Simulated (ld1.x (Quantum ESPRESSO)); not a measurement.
# Rh: generating and testing a PAW potential

Do these settings give a usable potential? It is generated, then checked for transferability, scattering, ghosts and hardness.

Program: ld1.x (Quantum ESPRESSO) 7.5. Reference atom: LDA (PZ), scalar-relativistic, spherical and spin-unpolarised. All values are calculated.

## 1. Starting point

The settings as typed:

```json
{
 "element": "rhodium (Rh, Z = 45)",
 "type": "PAW",
 "frozen core": "[Ar] 3d10",
 "valence charge": "17",
 "reference configuration": "4s2 4p6 4d8 5s1 5p0",
 "partial waves": "4s (bound): rcut 1.50, rcutus 1.90 bohr; 5s (bound): rcut 1.50, rcutus 1.90 bohr; 4p (bound): rcut 1.65, rcutus 2.10 bohr; 5p (bound, empty): rcut 1.65, rcutus 2.10 bohr; 4d (bound): rcut 1.75, rcutus 2.45 bohr; 4d channel at 1.95 Ry: rcut 1.75, rcutus 2.45 bohr",
 "local potential": "all-electron potential smoothed inside 2.05 bohr (lloc = -1)",
 "core correction": "Bessel-smoothed model core, default radius (core density twice the valence density)",
 "augmentation charge": "PSQ, inside the norm-conserving radii"
}
```

The nodes and maxima of the atom's own shells, from an earlier all-electron run, set the scale for the radii.

All-electron outer shells of the reference configuration (LDA (PZ), scalar-relativistic, ld1.x):

```tsv
shell	level (eV)	outermost node (bohr)	outermost maximum (bohr)
3p	-482.56	0.15	0.34
3d	-301.01	–	0.29
4s	-82.55	0.47	0.88
4p	-50.53	0.47	0.94
4d	-6.15	0.46	1.15
5s	-4.59	1.19	2.63
5p	-0.97	1.35	3.78
```

## 2. Generation

Input file Rh.in:

```
 &input
   title='Rh', zed=45., rel=1, dft='PZ', iswitch=3,
   config='[Kr] 4d8 5s1 5p0',
   nld=3, rlderiv=2.65, eminld=-8.0, emaxld=5.0, deld=0.04
 /
 &inputp
   pseudotype=3, lpaw=.true., tm=.true., lloc=-1, rcloc=2.05,
   nlcc=.true., new_core_ps=.true.,
   which_augfun='PSQ', rmatch_augfun_nc=.true.,
   file_pseudopw='Rh.UPF', file_wfcaegen='ae.wfc', file_wfcncgen='nc.wfc', file_beta='beta', file_chi='chi', file_wfcusgen='us.wfc'
 /
6
4S  1  0   2.00   0.00  1.50  1.90  0.0
5S  2  0   1.00   0.00  1.50  1.90  0.0
4P  2  1   6.00   0.00  1.65  2.10  0.0
5P  3  1   0.00   0.00  1.65  2.10  0.0
4D  3  2   8.00   0.00  1.75  2.45  0.0
4D  3  2   0.00   1.95  1.75  2.45  0.0
 &test
   configts(1)='4s2 4p6 4d8 5s1 5p0'
 /
```

Command:

```
$ ld1.x < Rh.in > Rh.out
```

What the program wrote to Rh.out (without the banner and most projector matrices):

```text
     Program LD1 v.7.5
     --------------------------- All-electron run ----------------------------

     Rh
     scalar relativistic calculation

     atomic number is 45.00
     dft =PZ   lsd =0 sic =0 latt =0  beta=0.20 tr2=1.0E-14
     Exchange-correlation= PZ
                           (   1   1   0   0   0   0   0)
     mesh =1233 r(mesh) =  98.82371 a.u. xmin = -7.00 dx = 0.01250
     1 Ry =  13.60569312 eV, c = 137.03599908

     n l     nl                  e(Ry)          e(Ha)          e(eV)
     1 0     1S 1( 2.00)     -1691.1368      -845.5684    -23009.0885
     2 0     2S 1( 2.00)      -245.2372      -122.6186     -3336.6214
     2 1     2P 1( 6.00)      -219.9349      -109.9675     -2992.3674
     3 0     3S 1( 2.00)       -43.7854       -21.8927      -595.7304
     3 1     3P 1( 6.00)       -35.4673       -17.7337      -482.5575
     4 0     4S 1( 2.00)        -6.0676        -3.0338       -82.5534
     4 1     4P 1( 6.00)        -3.7140        -1.8570       -50.5318
     3 2     3D 1(10.00)       -22.1235       -11.0617      -301.0050
     4 2     4D 1( 8.00)        -0.4518        -0.2259        -6.1470
     5 0     5S 1( 1.00)        -0.3376        -0.1688        -4.5928
     5 1     5P 1( 0.00)        -0.0714        -0.0357        -0.9713

     final scf error:  5.4E-15 reached in  28 iterations

     Etot =   -9558.999637 Ry,   -4779.499819 Ha, -130056.815626 eV

     Ekin =    9897.155693 Ry,    4948.577847 Ha,  134657.663150 eV
     Encl =  -23082.369667 Ry,  -11541.184833 Ha, -314051.638237 eV
     Eh   =    3893.866322 Ry,    1946.933161 Ha,   52978.750238 eV
     Exc  =    -267.651985 Ry,    -133.825993 Ha,   -3641.590777 eV

     normalization and overlap integrals

     s(1S/1S) =  1.000000  <r> =   0.0327  <r2> =    0.0014  r(max) =   0.0211
     s(2S/2S) =  1.000000  <r> =   0.1421  <r2> =    0.0238  r(max) =   0.1201
     s(2P/2P) =  1.000000  <r> =   0.1238  <r2> =    0.0187  r(max) =   0.0959
     s(3S/3S) =  1.000000  <r> =   0.3914  <r2> =    0.1753  r(max) =   0.3520
     s(3P/3P) =  1.000000  <r> =   0.3910  <r2> =    0.1777  r(max) =   0.3433
     s(4S/4S) =  1.000000  <r> =   0.9792  <r2> =    1.0880  r(max) =   0.8766
     s(4P/4P) =  1.000000  <r> =   1.0810  <r2> =    1.3427  r(max) =   0.9449
     s(3D/3D) =  1.000000  <r> =   0.3706  <r2> =    0.1643  r(max) =   0.2918
     s(4D/4D) =  1.000000  <r> =   1.5963  <r2> =    3.1923  r(max) =   1.1541
     s(5S/5S) =  1.000000  <r> =   3.2519  <r2> =   12.2462  r(max) =   2.6336
     s(5P/5P) =  1.000000  <r> =   4.9969  <r2> =   30.0239  r(max) =   3.7842

     ------------------------ End of All-electron run ------------------------

     --------------------- Generating PAW atomic setup --------------------

      Generating local potential from pseudized AE potential:
      Matching radius rcloc =   2.0500

      Local pseudo, rcloc= 2.051 Estimated cut-off energy=     5.97 Ry

      Computing core charge for nlcc:

       r > 0.64 : true rho core
      Core charge pseudized with two Bessel functions
      Integrated core pseudo-charge :  16.52
      Wfc-us  4S rcutus= 1.903  Estimated cut-off energy=    15.87 Ry
      Wfc-us  5S rcutus= 1.903  Estimated cut-off energy=    32.40 Ry
      Wfc-us  4P rcutus= 2.103  Estimated cut-off energy=    19.92 Ry
      Wfc-us  5P rcutus= 2.103  Estimated cut-off energy=    37.37 Ry
      Wfc-us  4D rcutus= 2.443  Estimated cut-off energy=    19.78 Ry
      Wfc-us  4D rcutus= 2.443  Estimated cut-off energy=    17.35 Ry

     Required augmentation: PSQ   radius:    2.450000

     Q pseudized with Bessel functions
     Expected ecutrho=     128.5220 due to l1=  2   l2=  2

     Estimated PAW energy = -460.301035 Ryd

     The PAW screened D coefficients
    -1.70200     1.57540     0.00000     0.00000     0.00000     0.00000
     1.57540     0.67504     0.00000     0.00000     0.00000     0.00000
     0.00000     0.00000    -3.05130    -0.00139     0.00000     0.00000
     0.00000     0.00000    -0.00139    -0.47651     0.00000     0.00000
     0.00000     0.00000     0.00000     0.00000    -0.75169    -0.02359
     0.00000     0.00000     0.00000     0.00000    -0.02359     0.35818

     The PAW descreened D coefficients (US)
    -1.52441    -1.23244     0.00000     0.00000     0.00000     0.00000
    -1.23244    -2.24557     0.00000     0.00000     0.00000     0.00000
     0.00000     0.00000     0.77564    -0.77373     0.00000     0.00000
     0.00000     0.00000    -0.77373    -2.06726     0.00000     0.00000
     0.00000     0.00000     0.00000     0.00000     1.90067     1.75075
     0.00000     0.00000     0.00000     0.00000     1.75075     1.49201

     ------------------- End of pseudopotential generation -------------------

     [... the all-electron block is printed once more ...]


     Computing logarithmic derivative in   2.65013
     Computing logarithmic derivative in   2.65013
     Computing the partial wave expansion
     R is outside the sphere for l=    0 j= 0.00
     R is outside the sphere for l=    0 j= 0.00
     R is outside the sphere for l=    1 j= 0.00
     R is outside the sphere for l=    1 j= 0.00
     R is outside the sphere for l=    2 j= 0.00
     R is outside the sphere for l=    2 j= 0.00

     ---------------------- Testing the pseudopotential ----------------------

     Rh
     scalar relativistic calculation

     atomic number is 45.00   valence charge is 17.00
     dft = SLA  PZ   NOGX NOGC   lsd =0 sic =0 latt =0  beta=0.20 tr2=1.0E-14
     mesh =1233 r(mesh) =  98.82371 xmin = -7.00 dx = 0.01250

     n l     nl             e AE (Ry)        e PS (Ry)    De AE-PS (Ry)
     1 0     4S   1( 2.00)       -6.06756       -6.06756       -0.00000
     2 1     4P   1( 6.00)       -3.71402       -3.71401       -0.00000
     3 2     4D   1( 8.00)       -0.45179       -0.45179       -0.00000
     2 0     5S   1( 1.00)       -0.33756       -0.33757        0.00000
     3 1     5P   1( 0.00)       -0.07139       -0.07138       -0.00000

     eps = 1.6E-16  iter =  6

     Etot =   -9558.999637 Ry,   -4779.499819 Ha, -130056.815626 eV
     Etotps =  -460.301033 Ry,    -230.150516 Ha,   -6262.714593 eV

     Ekin =     303.558445 Ry,     151.779223 Ha,    4130.123053 eV
     Encl =    -686.290275 Ry,    -343.145138 Ha,   -9337.454878 eV
     Ehrt =     190.082764 Ry,      95.041382 Ha,    2586.207757 eV
     Ecxc =    -267.651967 Ry,    -133.825983 Ha,   -3641.590524 eV
     (Ecc =     -70.548344 Ry,     -35.274172 Ha,    -959.859117 eV)

     ---------------------- End of pseudopotential test ----------------------
```

Run time: 2.9 s. Hardware: 1 thread, shared host. This counts the later configuration tests of the new file too.

All-electron and pseudo partial waves u(r) = r·R(r), from the program's wave files:

| r (bohr) | 4s AE | 4s PS | 5p AE | 5p PS |
| --- | --- | --- | --- | --- |
| 0.123 | 0.3336 | 0.2500 | 0.0300 | 0.0316 |
| 0.245 | -0.5555 | 0.4821 | -0.0952 | 0.1185 |
| 0.368 | -0.4935 | 0.6855 | -0.0723 | 0.2426 |
| 0.490 | 0.1321 | 0.8454 | 0.0237 | 0.3749 |
| 0.613 | 0.7194 | 0.9567 | 0.1115 | 0.4890 |
| 0.735 | 1.0610 | 1.0145 | 0.1598 | 0.5593 |
| 0.858 | 1.1771 | 1.0209 | 0.1688 | 0.5730 |
| 0.980 | 1.1402 | 0.9816 | 0.1478 | 0.5284 |
| 1.103 | 1.0211 | 0.9049 | 0.1073 | 0.4344 |
| 1.225 | 0.8714 | 0.8031 | 0.0568 | 0.3104 |
| 1.348 | 0.7184 | 0.6867 | 0.0017 | 0.1752 |
| 1.470 | 0.5797 | 0.5688 | -0.0532 | 0.0494 |
| 1.593 | 0.4592 | 0.4571 | -0.1064 | -0.0568 |
| 1.715 | 0.3599 | 0.3599 | -0.1557 | -0.1376 |
| 1.838 | 0.2789 | 0.2789 | -0.2013 | -0.1973 |
| 1.960 | 0.2151 | 0.2151 | -0.2421 | -0.2418 |
| 2.083 | 0.1645 | 0.1645 | -0.2789 | -0.2789 |
| 2.205 | 0.1255 | 0.1255 | -0.3112 | -0.3112 |
| 2.328 | 0.0952 | 0.0952 | -0.3398 | -0.3398 |
| 2.450 | 0.0722 | 0.0722 | -0.3646 | -0.3646 |
| 2.573 | 0.0544 | 0.0544 | -0.3861 | -0.3861 |
| 2.695 | 0.0411 | 0.0411 | -0.4044 | -0.4044 |
| 2.818 | 0.0309 | 0.0309 | -0.4199 | -0.4199 |
| 2.940 | 0.0232 | 0.0232 | -0.4328 | -0.4328 |
| 3.063 | 0.0174 | 0.0174 | -0.4434 | -0.4434 |
| 3.185 | 0.0130 | 0.0130 | -0.4517 | -0.4517 |

(Part 1 of 2 ends here.)
